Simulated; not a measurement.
**Cs3N2: one candidate structure**

Where does Cs3N2 go from the start given, anti-La2O3 type (P321, No. 150)?

Computed with an electronic-structure code (DFT PBE, scalar-relativistic, plane waves, PAW, unless a step's input says otherwise).

3 further runs of the same task are left out: 1 that didn't finish, 2 set aside as unsound or not needed.

**1. The starting structure**

The structure is trigonal, space group P321 (No. 150). The conventional cell has a = 4.718 Å, b = 4.718 Å, c = 7.346 Å, α = 90.00°, β = 90.00°, γ = 120.00°. Cs (site symmetry 2) is surrounded by 2 Cs at 2.04 Å and 2 N at 2.57 Å. Around N (site symmetry 3) lie 3 Cs at 2.57 Å.

Coordinates:

```cif
data_structure
_symmetry_space_group_name_H-M 'P 1'
_symmetry_Int_Tables_number 1
_cell_length_a 4.7175
_cell_length_b 4.7175
_cell_length_c 7.3464
_cell_angle_alpha 90.000
_cell_angle_beta 90.000
_cell_angle_gamma 120.000
_cell_volume 141.59
loop_
_atom_site_label
_atom_site_type_symbol
_atom_site_fract_x
_atom_site_fract_y
_atom_site_fract_z
_atom_site_occupancy
Cs1 Cs 0.25000 0.25000 0.00000 1
Cs2 Cs 0.75000 0.00000 0.00000 1
Cs3 Cs 0.00000 0.75000 0.00000 1
N1 N 0.33333 0.66667 0.25000 1
N2 N 0.66667 0.33333 0.75000 1
```

**2. Quick check of gap, pressure and forces**

Contents of input.yaml:

```yaml
crystal:
  lattice:
    - [4.717538188, 0.0, 0.0]
    - [-2.358769094, 4.0855079141, 0.0]
    - [0.0, 0.0, 7.3463952142]
  atoms:
    - { symbol: Cs, position: [0.25, 0.25, 0.0] }
    - { symbol: Cs, position: [0.75, 0.0, 0.0] }
    - { symbol: Cs, position: [0.0, 0.75, 0.0] }
    - { symbol: "N", position: [0.3333333333, 0.6666666667, 0.25] }
    - { symbol: "N", position: [0.6666666667, 0.3333333333, 0.75] }
basis:
  ecutwfc: 420
kpoints:
  mp_grid: { grid: [6, 6, 4] }
hamiltonian:
  xc: pbe
scf:
  occupations: { method: gaussian, width: 0.1 }
  lower_state_search: "off"
output:
  forces: true
  stress: true
  eigenvalues: true
```

Launch:

```
dft run input.yaml --threads 1 --pin off --max-ram 2560MiB --backend cpu --events-out ev --progress --plain --runs-dir out
```

The log of the run, shortened:

```text
[...]
SCF converged after 12 iterations
Free energy (F): -17732.027101 eV
[...]
E sigma→0 (E₀):  -17732.010533 eV
Entropy (-TS):   -0.033137 eV (-6.627 meV/atom)
Fermi energy:    5.613512 eV
[...]
--- Forces (eV/Å), atoms counted from 1 ---
  atom   1  Cs    30.00456044    51.96942313     0.00000000
  atom   2  Cs   -60.00912087     0.00000000     0.00000000
  atom   3  Cs    30.00456044   -51.96942313    -0.00000000
  atom   4  N      0.00000000     0.00000000    -0.78546095
  atom   5  N      0.00000000    -0.00000000     0.78546095
[...]
--- Stress (GPa, compression-positive) ---
      133.702453       0.000000       0.000000
        0.000000     133.702453      -0.000000
        0.000000      -0.000000      -3.626771
  P = ⅓ Tr σ = 87.9260 GPa (879.260 kbar)
--- Band table (eV; the first three rows and the last of 24) ---
  k-point 0: bands = ["-25.7162", "-15.8383", "-15.8383", "-11.0101", "-9.1810", "-8.1300", "-8.1300", "-5.8458", "-5.6120", "-2.1516", "-2.1516", "-1.3373", "4.2508", "4.2508", "4.8141", "4.9176", "5.3387", "5.3387", "5.7183", "5.7183", "6.9642", "8.6866", "9.0712", "9.8391"]
[...]
```

Wall time 16 s (1 thread of Arm Neoverse V2, shared host); peak memory 0.35 GiB.

Read-out: pressure 87.9 GPa, largest force 60.01 eV/Å, gap on this mesh none (metal). Stress or forces are large, so a loose relaxation on a coarse mesh comes first.

**3. Rough relaxation on the coarse mesh**

input.yaml, as its differences from that of step 2:

```diff
@@ -9,4 +9,4 @@
     - { symbol: Cs, position: [0.0, 0.75, 0.0] }
-    - { symbol: "N", position: [0.3333333333, 0.6666666667, 0.25] }
-    - { symbol: "N", position: [0.6666666667, 0.3333333333, 0.75] }
+    - { symbol: "N", position: [0.3333333333, 0.6666666667, 0.25], spin: 1.56 }
+    - { symbol: "N", position: [0.6666666667, 0.3333333333, 0.75], spin: 1.56 }
 basis:
@@ -24 +24,9 @@
   eigenvalues: true
+  populations: true
+magnetization:
+  spin_polarized: true
+relax:
+  adjacent_minimum: "off"
+  f_tol: 0.04
+  max_steps: 70
+  cell: { stress_tol: 0.4 }
```

Launch:

```
dft run input.yaml --threads 1 --pin off --max-ram 2560MiB --backend cpu --events-out ev --progress --plain --runs-dir out
```

The log of the run:

```text
Warning: RAYON_NUM_THREADS=1 ignored (pool sized by the plan → 1); use --threads N
Engine: dft, aarch64-unknown-linux-gnu
Pseudopotentials: kind: paw
Pseudopotential: Cs, paw, valence charge 9, recommended cutoff 420 eV (normal), Cs.paw
Pseudopotential: N, paw, valence charge 5, recommended cutoff 420 eV (normal), N.paw
Functional definition: PBE
  parameter kappa = 0.804
  parameter beta = 0.06672455060314922
  exchange = pbe_x(kappa = kappa, mu = beta*pi^2/3)
  correlation = pbe_c(beta = beta)
Crystal: 5 atoms, lattice volume = 141.591 Å³
Basis set: ecut = 420 eV, 2755 PW (Γ), exchange–correlation on 64×64×100 points (8 copies of the dense FFT grid, shifted against one another)
Bands: 26, of which v1, the nominal top of the filled ones, is band 19 counted from 1 (18 counted from 0)
Symmetry: 6 space group operations
Space group: P321 (ITA 150), of the structure as read, at distance tolerance 5.2e-5 Å
Magnetic group: BNS 150.25 (UNI 1255), of the structure as read, at distance tolerance 5.2e-5 Å
k-points: 24 of 144 (time reversal used)
Non-local potential: Cs, projectors of the file, l = 0: 3, l = 1: 2, l = 2: 2, l = 3: 2
Non-local potential: N, projectors of the file, l = 0: 2, l = 1: 2, l = 2: 1
PAW form: soft (Blöchl's): semilocal exchange-correlation on the pseudo side does not see the compensation charge
PAW one-centre angular grid: Cs, 194 points (default); XC on 64 Gauss nodes
PAW one-centre angular grid: N, 110 points (default); XC on 64 Gauss nodes
Initial density: superposition of atomic densities (chi_scale 0.1, normalization cell, long waves kept (reshape's long-wave potential 0.22 eV rms))
Starting moments: Σ|m| = 3.12 μB on 2 of 5 sites
Initial wavefunctions: pseudopotential atomic-orbital guess
Functional: x = pbe(κ = 0.804, μ = 0.2195149727645171), c = pbe(β = 0.06672455060314922)
SCF iter   1: F=—  HF=-17753.261517 eV  |F-HF|=—  |Δ(HF+E_count)|=         —  Δρ=1.22e-1 (↑1.22e-1 ↓7.55e-2)  dr2=1.57e2  dr2_m=1.05e0  M=1.631 μB ∫|m|=1.701 μB  β_m=0.30  ethr=3.10e-3  ⟨swp⟩=15.3  Hψ=12266  notcnv=0
preconditioner: auto → none  [metal: Δε(μ)=0.024 eV  Ē_g=10.560 eV  σ=0.100 eV  W_gap=0.13  n_scr=22 (ndim 8)  ℏωp=16.8 eV  f_vac=0.169  D(μ)=4.58/eV (n_scr^D=34)  sad-step TF]
SCF iter   2: F=—  HF=-17736.390603 eV  |F-HF|=—  |Δ(HF+E_count)|=    1.69e1  Δρ=3.22e-2 (↑3.22e-2 ↓2.72e-2)  dr2=1.27e1  dr2_m=5.30e-1  M=3.829 μB ∫|m|=3.909 μB  β_m=1.00  ethr=3.10e-3  ⟨swp⟩=4.5  Hψ=3869  notcnv=0  defer=91
preconditioner: auto → Kerker (q_TF=auto, 2.181 Å⁻¹)  [metal: Δε(μ)=0.029 eV  Ē_g=10.507 eV  σ=0.100 eV  W_gap=0.16  n_scr=22 (ndim 8)  ℏωp=17.4 eV  f_vac=0.111  D(μ)=3.20/eV (n_scr^D=22)]
spin=Collinear: Kerker preconditioning applied to the charge; magnetization (m = ρ↑ − ρ↓) channel mixes plain (no charge-response kernel on spin).
SCF iter   3: F=—  HF=-17735.217603 eV  |F-HF|=—  |Δ(HF+E_count)|=    1.17e0  Δρ=1.86e-2 (↑1.86e-2 ↓1.56e-2)  dr2=8.09e0  dr2_m=4.07e-2  M=3.781 μB ∫|m|=4.048 μB  β_m=1.00  ethr=3.10e-3  ⟨swp⟩=3.4  Hψ=2647  notcnv=0  defer=102
SCF iter   4: F=—  HF=-17733.192275 eV  |F-HF|=—  |Δ(HF+E_count)|=    2.03e0  Δρ=1.71e-2 (↑1.20e-2 ↓1.71e-2)  dr2=2.13e0  dr2_m=8.86e-2  M=3.111 μB ∫|m|=3.595 μB  β_m=0.30  ethr=3.10e-3  ⟨swp⟩=5.0  Hψ=3408  notcnv=0  defer=102
Mixer restart at iter 4: flushing history
spin-set hold released at iteration 4 (site moments contracting): the magnetisation degrees of freedom join the quasi-Newton model from the next iteration; the mixer history was flushed
SCF iter   5: F=—  HF=-17733.008812 eV  |F-HF|=—  |Δ(HF+E_count)|=   1.83e-1  Δρ=1.03e-2 (↑9.88e-3 ↓1.03e-2)  dr2=1.49e0  dr2_m=3.72e-2  M=3.127 μB ∫|m|=3.708 μB  β_m=0.59  ethr=3.10e-3  ⟨swp⟩=2.3  Hψ=1902  notcnv=0  defer=83
SCF iter   6: F=—  HF=-17732.819991 eV  |F-HF|=—  |Δ(HF+E_count)|=   1.89e-1  Δρ=6.15e-3 (↑4.25e-3 ↓6.15e-3)  dr2=8.53e-1  dr2_m=6.24e-3  M=3.113 μB ∫|m|=3.708 μB  β_m=0.79  ethr=3.10e-3  ⟨swp⟩=2.3  Hψ=1582  notcnv=0  defer=83
SCF iter   7: F=—  HF=-17732.669129 eV  |F-HF|=—  |Δ(HF+E_count)|=   1.51e-1  Δρ=3.96e-3 (↑3.96e-3 ↓3.75e-3)  dr2=4.95e-1  dr2_m=4.37e-4  M=3.119 μB ∫|m|=3.748 μB  β_m=0.88  ethr=2.31e-3  ⟨swp⟩=2.2  Hψ=1664  notcnv=0  defer=83
SCF iter   8: F=—  HF=-17732.625045 eV  |F-HF|=—  |Δ(HF+E_count)|=   4.41e-2  Δρ=1.86e-3 (↑9.53e-4 ↓1.86e-3)  dr2=1.17e-2  dr2_m=1.56e-3  M=3.111 μB ∫|m|=3.516 μB  β_m=0.94  ethr=1.34e-3  ⟨swp⟩=2.8  Hψ=1965  notcnv=0  defer=86
SCF iter   9: F=—  HF=-17732.639446 eV  |F-HF|=—  |Δ(HF+E_count)|=   1.44e-2  Δρ=4.67e-4 (↑4.67e-4 ↓4.47e-4)  dr2=1.66e-3  dr2_m=7.44e-5  M=3.111 μB ∫|m|=3.502 μB  β_m=0.97  ethr=3.17e-5  ⟨swp⟩=2.2  Hψ=2387  notcnv=0  defer=88
SCF iter  10: F=—  HF=-17732.644879 eV  |F-HF|=—  |Δ(HF+E_count)|=   5.43e-3  Δρ=1.47e-4 (↑1.34e-4 ↓1.47e-4)  dr2=2.71e-4  dr2_m=3.13e-6  M=3.111 μB ∫|m|=3.488 μB  β_m=0.98  ethr=4.48e-6  ⟨swp⟩=3.0  Hψ=2280  notcnv=0  defer=88
SCF iter  11: F=—  HF=-17732.645844 eV  |F-HF|=—  |Δ(HF+E_count)|=   9.65e-4  Δρ=9.61e-5 (↑4.50e-5 ↓9.61e-5)  dr2=3.31e-5  dr2_m=4.61e-6  M=3.111 μB ∫|m|=3.489 μB  β_m=0.99  ethr=7.34e-7  ⟨swp⟩=3.1  Hψ=2155  notcnv=0  defer=88
SCF iter  12: F=—  HF=-17732.645924 eV  |F-HF|=—  |Δ(HF+E_count)|=   8.02e-5  Δρ=2.63e-5 (↑1.43e-5 ↓2.63e-5)  dr2=4.95e-6  dr2_m=2.02e-7  M=3.111 μB ∫|m|=3.491 μB  β_m=1.00  ethr=8.94e-8  ⟨swp⟩=3.0  Hψ=2009  notcnv=0  defer=88
SCF iter  13: F=—  HF=-17732.645935 eV  |F-HF|=—  |Δ(HF+E_count)|=   1.16e-5  Δρ=9.35e-6 (↑4.69e-6 ↓9.35e-6)  dr2=4.97e-7  dr2_m=2.66e-8  M=3.111 μB ∫|m|=3.491 μB  β_m=1.00  ethr=1.34e-8  ⟨swp⟩=3.1  Hψ=2024  notcnv=0  defer=88
SCF iter  14: F=-17732.645936 eV  HF=-17732.645936 eV  |F-HF|=7.78e-8  |Δ(HF+E_count)|=   6.87e-7  Δρ=2.67e-6 (↑1.87e-6 ↓2.67e-6)  dr2=6.13e-8  dr2_m=2.07e-9  M=3.111 μB ∫|m|=3.491 μB  ethr=2.70e-10  ⟨swp⟩=16.7  Hψ=8500  notcnv=0
SCF 1 converged in 14 iterations: F = -17732.645936 eV  dr2 = 6.13e-8
relax step   1: F+E_penalty+E_count = -17732.64593622 eV  Δ(F+E_penalty+E_count) = +0.000e0 eV  max|allowed force component| = 5.989e1 eV/Å  Δτ_max = 0.0000 Å  P = +91.923 GPa  Ω = 141.591 Å³  (14 SCF iters, dr2 threshold 1.00e-7 eV, accepted)
[... from here on, the SCF cycles and remarks between the steps are left out ...]
relax step   2: F+E_penalty+E_count = -17755.66347760 eV  Δ(F+E_penalty+E_count) = -2.302e1 eV  max|allowed force component| = 1.674e1 eV/Å  Δτ_max = 0.1947 Å  P = +47.796 GPa  Ω = 145.929 Å³  energy of the carried Pulay correction = -3.604e-3 eV  (12 SCF iters, dr2 threshold 5.00e-7 eV, accepted)
relax step   3: F+E_penalty+E_count = -17762.17202827 eV  Δ(F+E_penalty+E_count) = -6.509e0 eV  max|allowed force component| = 9.218e0 eV/Å  Δτ_max = 0.0372 Å  P = +29.386 GPa  Ω = 160.256 Å³  energy of the carried Pulay correction = -1.478e-2 eV  (11 SCF iters, dr2 threshold 5.00e-7 eV, accepted)
relax step   4: F+E_penalty+E_count = -17766.47480718 eV  Δ(F+E_penalty+E_count) = -4.303e0 eV  max|allowed force component| = 3.927e0 eV/Å  Δτ_max = 0.0533 Å  P = +17.275 GPa  Ω = 174.914 Å³  energy of the carried Pulay correction = -2.517e-2 eV  (10 SCF iters, dr2 threshold 5.00e-7 eV, accepted)
relax step   5: F+E_penalty+E_count = -17768.85408682 eV  Δ(F+E_penalty+E_count) = -2.379e0 eV  max|allowed force component| = 1.601e0 eV/Å  Δτ_max = 0.0376 Å  P = +10.101 GPa  Ω = 189.753 Å³  energy of the carried Pulay correction = -3.476e-2 eV  (9 SCF iters, dr2 threshold 5.00e-7 eV, accepted)
relax step   6: F+E_penalty+E_count = -17770.21299430 eV  Δ(F+E_penalty+E_count) = -1.359e0 eV  max|allowed force component| = 5.545e-1 eV/Å  Δτ_max = 0.0276 Å  P = +5.568 GPa  Ω = 204.088 Å³  energy of the carried Pulay correction = -4.327e-2 eV  (8 SCF iters, dr2 threshold 5.00e-7 eV, accepted)
relax step   7: F+E_penalty+E_count = -17771.05977099 eV  Δ(F+E_penalty+E_count) = -8.468e-1 eV  max|allowed force component| = 2.267e-1 eV/Å  Δτ_max = 0.0297 Å  P = +2.718 GPa  Ω = 210.802 Å³  energy of the carried Pulay correction = -4.702e-2 eV  (8 SCF iters, dr2 threshold 5.00e-7 eV, accepted)
relax step   8: F+E_penalty+E_count = -17771.52337201 eV  Δ(F+E_penalty+E_count) = -4.636e-1 eV  max|allowed force component| = 1.047e-1 eV/Å  Δτ_max = 0.0200 Å  P = +0.848 GPa  Ω = 214.207 Å³  energy of the carried Pulay correction = -4.887e-2 eV  (8 SCF iters, dr2 threshold 5.00e-7 eV, accepted)
relax step   9: F+E_penalty+E_count = -17771.75026007 eV  Δ(F+E_penalty+E_count) = -2.269e-1 eV  max|allowed force component| = 8.585e-2 eV/Å  Δτ_max = 0.0363 Å  P = +0.090 GPa  Ω = 210.380 Å³  energy of the carried Pulay correction = -4.679e-2 eV  (8 SCF iters, dr2 threshold 5.00e-7 eV, accepted)
relax step  10: F+E_penalty+E_count = -17771.94532007 eV  Δ(F+E_penalty+E_count) = -1.951e-1 eV  max|allowed force component| = 1.302e-1 eV/Å  Δτ_max = 0.0733 Å  P = -0.514 GPa  Ω = 203.506 Å³  energy of the carried Pulay correction = -4.294e-2 eV  (9 SCF iters, dr2 threshold 5.00e-7 eV, accepted)
relax step  11: F+E_penalty+E_count = -17772.09455704 eV  Δ(F+E_penalty+E_count) = -1.492e-1 eV  max|allowed force component| = 5.816e-1 eV/Å  Δτ_max = 0.0592 Å  P = +0.071 GPa  Ω = 191.742 Å³  energy of the carried Pulay correction = -3.599e-2 eV  (9 SCF iters, dr2 threshold 5.00e-7 eV, accepted)
relax step  12: F+E_penalty+E_count = -17772.36578276 eV  Δ(F+E_penalty+E_count) = -2.712e-1 eV  max|allowed force component| = 6.907e-1 eV/Å  Δτ_max = 0.0991 Å  P = -0.106 GPa  Ω = 180.889 Å³  energy of the carried Pulay correction = -2.913e-2 eV  (8 SCF iters, dr2 threshold 5.00e-7 eV, accepted)
relax step  13: F+E_penalty+E_count = -17772.64679391 eV  Δ(F+E_penalty+E_count) = -2.810e-1 eV  max|allowed force component| = 8.637e-1 eV/Å  Δτ_max = 0.1496 Å  P = -0.077 GPa  Ω = 168.993 Å³  energy of the carried Pulay correction = -2.109e-2 eV  (8 SCF iters, dr2 threshold 5.00e-7 eV, accepted)
relax step  14: F+E_penalty+E_count = -17772.93049526 eV  Δ(F+E_penalty+E_count) = -2.837e-1 eV  max|allowed force component| = 9.719e-1 eV/Å  Δτ_max = 0.1948 Å  P = +0.024 GPa  Ω = 158.348 Å³  energy of the carried Pulay correction = -1.335e-2 eV  (8 SCF iters, dr2 threshold 5.00e-7 eV, accepted)
relax step  15: F+E_penalty+E_count = -17773.15278845 eV  Δ(F+E_penalty+E_count) = -2.223e-1 eV  max|allowed force component| = 9.272e-1 eV/Å  Δτ_max = 0.1949 Å  P = +0.016 GPa  Ω = 152.164 Å³  energy of the carried Pulay correction = -8.599e-3 eV  (7 SCF iters, dr2 threshold 5.00e-7 eV, accepted)
relax step  16: F+E_penalty+E_count = -17773.35711824 eV  Δ(F+E_penalty+E_count) = -2.043e-1 eV  max|allowed force component| = 7.939e-1 eV/Å  Δτ_max = 0.2000 Å  P = +0.093 GPa  Ω = 149.626 Å³  energy of the carried Pulay correction = -6.592e-3 eV  (8 SCF iters, dr2 threshold 5.00e-7 eV, accepted)
relax step  17: F+E_penalty+E_count = -17773.51577995 eV  Δ(F+E_penalty+E_count) = -1.587e-1 eV  max|allowed force component| = 5.675e-1 eV/Å  Δτ_max = 0.1995 Å  P = -0.463 GPa  Ω = 149.403 Å³  energy of the carried Pulay correction = -6.414e-3 eV  (8 SCF iters, dr2 threshold 5.00e-7 eV, accepted)
relax step  18: F+E_penalty+E_count = -17773.63671156 eV  Δ(F+E_penalty+E_count) = -1.209e-1 eV  max|allowed force component| = 3.963e-1 eV/Å  Δτ_max = 0.2000 Å  P = -0.124 GPa  Ω = 145.947 Å³  energy of the carried Pulay correction = -3.619e-3 eV  (8 SCF iters, dr2 threshold 5.00e-7 eV, accepted)
relax step  19: F+E_penalty+E_count = -17773.70699222 eV  Δ(F+E_penalty+E_count) = -7.028e-2 eV  max|allowed force component| = 1.985e-1 eV/Å  Δτ_max = 0.2000 Å  P = -0.080 GPa  Ω = 144.841 Å³  energy of the carried Pulay correction = -2.710e-3 eV  (8 SCF iters, dr2 threshold 5.00e-7 eV, accepted)
relax step  20: F+E_penalty+E_count = -17773.72945517 eV  Δ(F+E_penalty+E_count) = -2.246e-2 eV  max|allowed force component| = 6.888e-2 eV/Å  Δτ_max = 0.1948 Å  P = +0.284 GPa  Ω = 143.188 Å³  energy of the carried Pulay correction = -1.340e-3 eV  (8 SCF iters, dr2 threshold 5.00e-7 eV, accepted)
relax step  21: F+E_penalty+E_count = -17773.73092132 eV  Δ(F+E_penalty+E_count) = -1.466e-3 eV  max|allowed force component| = 8.297e-4 eV/Å  Δτ_max = 0.0083 Å  P = +0.014 GPa  Ω = 144.155 Å³  energy of the carried Pulay correction = -2.144e-3 eV  (6 SCF iters, dr2 threshold 4.35e-7 eV, accepted)
relax step  22: F+E_penalty+E_count = -17774.64629227 eV  Δ(F+E_penalty+E_count) = -9.154e-1 eV  max|allowed force component| = 2.936e-2 eV/Å  Δτ_max = 0.0000 Å  P = +3.936 GPa  Ω = 144.155 Å³  stress off target by 6.01e0 GPa  SCF on the basis re-selected at this cell (its energy is not comparable with the rows above)  (11 SCF iters)
relax step  23: F+E_penalty+E_count = -17774.95419016 eV  Δ(F+E_penalty+E_count) = -3.079e-1 eV  max|allowed force component| = 1.400e-1 eV/Å  Δτ_max = 0.0151 Å  P = +2.630 GPa  Ω = 150.064 Å³  energy of the carried Pulay correction = -4.623e-3 eV  (8 SCF iters, dr2 threshold 5.00e-7 eV, accepted)
relax step  24: F+E_penalty+E_count = -17775.13393667 eV  Δ(F+E_penalty+E_count) = -1.797e-1 eV  max|allowed force component| = 8.900e-2 eV/Å  Δτ_max = 0.0271 Å  P = +1.432 GPa  Ω = 159.287 Å³  energy of the carried Pulay correction = -1.618e-2 eV  (8 SCF iters, dr2 threshold 5.00e-7 eV, accepted)
relax step  25: F+E_penalty+E_count = -17775.20358484 eV  Δ(F+E_penalty+E_count) = -6.965e-2 eV  max|allowed force component| = 6.021e-2 eV/Å  Δτ_max = 0.0588 Å  P = +0.092 GPa  Ω = 173.556 Å³  energy of the carried Pulay correction = -3.969e-2 eV  (10 SCF iters, dr2 threshold 5.00e-7 eV, accepted)
relax step  26: F+E_penalty+E_count = -17775.20270545 eV  Δ(F+E_penalty+E_count) = +8.794e-4 eV  max|allowed force component| = 5.698e-2 eV/Å  Δτ_max = 0.1160 Å  P = +0.047 GPa  Ω = 181.996 Å³  energy of the carried Pulay correction = -5.190e-2 eV  (11 SCF iters, dr2 threshold 5.00e-7 eV, accepted)
relax step  27: F+E_penalty+E_count = -17775.21481079 eV  Δ(F+E_penalty+E_count) = -1.211e-2 eV  max|allowed force component| = 2.161e-3 eV/Å  Δτ_max = 0.0577 Å  P = -0.056 GPa  Ω = 179.174 Å³  energy of the carried Pulay correction = -4.779e-2 eV  (11 SCF iters, dr2 threshold 2.03e-7 eV, accepted)
Basis set: ecut = 420 eV, 3499 PW (Γ), exchange–correlation on 96×96×54 points (8 copies of the dense FFT grid, shifted against one another)
iter 1 solved again at ethr=1.36e-5 eV; its pass at ethr=3.10e-3 eV (dr2=5.02e-3 eV) is discarded
SCF iter   1: F=—  HF=-17775.327281 eV  |F-HF|=—  |Δ(HF+E_count)|=         —  Δρ=1.08e-3 (↑1.08e-3 ↓5.26e-4)  dr2=1.16e-3  dr2_m=2.75e-4  M=3.000 μB ∫|m|=3.240 μB  β_m=0.30  ethr=1.36e-5  ⟨swp⟩=2.4  Hψ=9433  notcnv=0
preconditioner: auto → Kerker (q_TF=auto, 2.098 Å⁻¹)  [metal: Δε(μ)=0.037 eV  Ē_g=9.757 eV  σ=0.100 eV  W_gap=0.20  n_scr=32 (ndim 8)  ℏωp=15.4 eV  f_vac=0.088  D(μ)=4.78/eV (n_scr^D=32)]
spin=Collinear: Kerker preconditioning applied to the charge; magnetization (m = ρ↑ − ρ↓) channel mixes plain (no charge-response kernel on spin).
SCF iter   2: F=—  HF=-17775.328513 eV  |F-HF|=—  |Δ(HF+E_count)|=   1.23e-3  Δρ=6.95e-4 (↑6.95e-4 ↓4.51e-4)  dr2=2.81e-4  dr2_m=1.79e-4  M=3.000 μB ∫|m|=3.243 μB  β_m=0.48  ethr=3.13e-6  ⟨swp⟩=2.0  Hψ=1597  notcnv=0
SCF iter   3: F=—  HF=-17775.329949 eV  |F-HF|=—  |Δ(HF+E_count)|=   1.44e-3  Δρ=4.04e-4 (↑2.45e-4 ↓4.04e-4)  dr2=1.49e-4  dr2_m=9.02e-5  M=3.000 μB ∫|m|=3.245 μB  β_m=0.74  ethr=7.60e-7  ⟨swp⟩=2.0  Hψ=2027  notcnv=0
SCF iter   4: F=—  HF=-17775.330316 eV  |F-HF|=—  |Δ(HF+E_count)|=   3.67e-4  Δρ=2.91e-4 (↑6.07e-5 ↓2.91e-4)  dr2=1.06e-4  dr2_m=4.18e-5  M=3.000 μB ∫|m|=3.246 μB  β_m=0.35  ethr=4.02e-7  ⟨swp⟩=2.0  Hψ=2006  notcnv=0
SCF iter   5: F=—  HF=-17775.330386 eV  |F-HF|=—  |Δ(HF+E_count)|=   7.02e-5  Δρ=1.70e-4 (↑5.47e-5 ↓1.70e-4)  dr2=4.75e-5  dr2_m=1.50e-5  M=3.000 μB ∫|m|=3.247 μB  β_m=0.94  ethr=2.88e-7  ⟨swp⟩=2.0  Hψ=2002  notcnv=0
SCF iter   6: F=—  HF=-17775.330421 eV  |F-HF|=—  |Δ(HF+E_count)|=   3.48e-5  Δρ=2.71e-5 (↑1.38e-5 ↓2.71e-5)  dr2=3.12e-6  dr2_m=2.96e-7  M=3.000 μB ∫|m|=3.248 μB  β_m=0.97  ethr=1.29e-7  ⟨swp⟩=2.3  Hψ=2153  notcnv=0
Step cancelled. What follows is not a result of the run: it is the report of the last solve that finished, which converged after 11 SCF iterations.
Magnetization: 3.0000 μB (20.0000 up, 17.0000 down)
Absolute magnetization: 3.2390 μB (∫|ρ↑−ρ↓|, with the PAW one-centre terms)
Spin contamination: 0.0827 ħ² per cell (⟨S²⟩ above its minimum at these occupations)
Per-site moments (μB) at R_I (Å): [(0.0296817903784829, 1.2593350943015265), (0.029681790378482842, 1.2593350943015267), (0.029681790378483088, 1.2593350943015262), (1.4347358602465208, 1.2593350943015262), (1.4347358602465219, 1.2593350943015267)]
Free energy (F): -17775.214811 eV
Harris-Foulkes:  -17775.214811 eV  (|F-HF|=1.05e-9)
Internal energy: -17775.191075 eV  (E = F + TS)
E sigma→0 (E₀):  -17775.202943 eV
Entropy (-TS):   -0.023736 eV (-4.747 meV/atom)
Fermi energy:    5.464656 eV
--- Per-component energies (eV) ---
  E_band       = -147.763445
  E_kinetic    = 678.234756
  E_local      = -1330.354575  (includes V_loc(G=0)·N_el)
  E_nonlocal   = 183.904240
  E_hartree    = 474.053510
  E_xc         = -641.353144
  E_vxc        = -529.672190  (∫ρ·V_xc dr)
  E_paw        = -15452.519791  (= ΣΔE_a)
  E_vpaw       = -97.982692  (= ΣTr[D̂ρ^β])
  E_aug_tail   = 0.000471  (compensation charges beyond the density's cutoff)
  E_ewald      = -1687.156541
  E_smearing   = -0.023736  (= −TS)
  E_closure    = -0.000000  (closes the sum)
  Σ components = -17775.214811   (vs F -17775.214811, Δ=0.00e0)
--- Forces (eV/Å), atoms counted from 1 ---
  atom   1  Cs    -0.00017007    -0.00029458    -0.00000000
  atom   2  Cs     0.00034015    -0.00000000    -0.00000000
  atom   3  Cs    -0.00017007     0.00029458    -0.00000000
  atom   4  N      0.00000000    -0.00000000     0.00216125
  atom   5  N      0.00000000    -0.00000000    -0.00216125
  max |Σ_I F_I| component: 4.02e-17 eV/Å
--- Stress (GPa, compression-positive) ---
       -0.277918       0.000000       0.000000
        0.000000      -0.277918      -0.000000
        0.000000      -0.000000      -0.323382
  P = ⅓ Tr σ = -0.2931 GPa (-2.931 kbar)
--- Band table (eV; the first three rows and the last of 48) ---
  k-point 0 ↑: bands = ["-16.7453", "-16.5491", "-16.5491", "-7.6922", "-7.3867", "-3.9978", "-3.9978", "-3.5742", "-3.1924", "-3.1180", "-2.9729", "-2.9729", "-2.8184", "-2.8184", "3.6212", "3.6212", "3.7477", "4.1517", "4.1517", "4.3480", "6.0061", "8.3251", "8.7939", "8.7939", "10.0128", "10.0128"]
[... 3 lines left out ...]
End of that report.
Error: SIGTERM received: cancelled by the caller after 6 completed SCF iterations
```

Run time: 10 min. Hardware: 1 thread of Arm Neoverse V2, shared host.

It was stopped at the time limit.

(Part 1 of 3 ends here.)
